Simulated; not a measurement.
# C2H7FSi, SMILES CC[SiH2]F: an atomisation energy

Computed with the DFT code, driven from Python.

`c2h7fsi.xyz`
```text
11

C    -0.67700    1.15220    0.26640
C    -0.18620   -0.17610    0.63720
Si    0.79490   -1.03490   -0.68510
F    -0.02640   -1.23840   -1.96560
H    -1.38470    1.12860   -0.63450
H    -1.30130    1.63610    1.08300
H     0.11100    1.89790    0.02000
H     0.47100   -0.04850    1.53230
H    -1.02110   -0.80180    0.95330
H     2.00670   -0.21190   -1.02560
H     1.27850   -2.36020   -0.16090
```

Notebook, run cell by cell (the value of a cell's last expression is shown):

```python
from collections import Counter

import dft as az
```

```python
def total_energy(molecule, charge=0, unpaired=0):
    calc = molecule.calculation().basis(gaussian='def2-SVP').functional('b3lyp')
    if charge:
        calc = calc.charge(charge)
    if unpaired:
        calc = calc.spin('collinear', total=unpaired)
    report = calc.run().report
    if report['published_state_doubts']:
        print('  doubts:', report['published_state_doubts'])
    return report['free_energy_ev']
```

```python
molecule = az.Crystal.molecule_from_extxyz('c2h7fsi.xyz')

unpaired = {'C': 2, 'Si': 2, 'F': 1, 'H': 1}
counts = Counter(site.symbol for site in molecule.cartesian_sites)
atom_energy = {s: total_energy(az.Crystal.molecule().atom(s, (0, 0, 0)), 0, unpaired[s]) for s in counts}
whole = total_energy(molecule, 0, 0)
for s, e in atom_energy.items():
    print(f'{s:2s} x{counts[s]}  {e:14.5f} eV')
print(f'C2H7FSi: {whole:.5f} eV')
split = sum(counts[s] * e for s, e in atom_energy.items()) - whole
print(f'atomisation energy (no zero-point term): {split:.3f} eV, {split / sum(counts.values()):.3f} eV an atom')
```

    C  x2     -1028.97301 eV
    Si x1     -7872.08217 eV
    F  x1     -2711.35544 eV
    H  x7       -13.63995 eV
    C2H7FSi: -12778.50477 eV
    atomisation energy (no zero-point term): 41.641 eV, 3.786 eV an atom

41.641 eV from the electronic energies, without the zero-point term.

Reading the output:
- Total energies depend on the basis set; only differences at equal settings carry meaning.
- The geometry is a force-field or estimated start, not a minimum of this method, and the basis set is short of its limit. All parts are taken at fixed geometry, without zero-point energy.
- b3lyp holds the VWN-RPA fit, as in Gaussian; the form of ORCA and Turbomole is b3lyp5.
- Wall time of the script: 3 s on 1 thread of Arm Neoverse V2, on a shared host, peak memory 0.24 GiB.
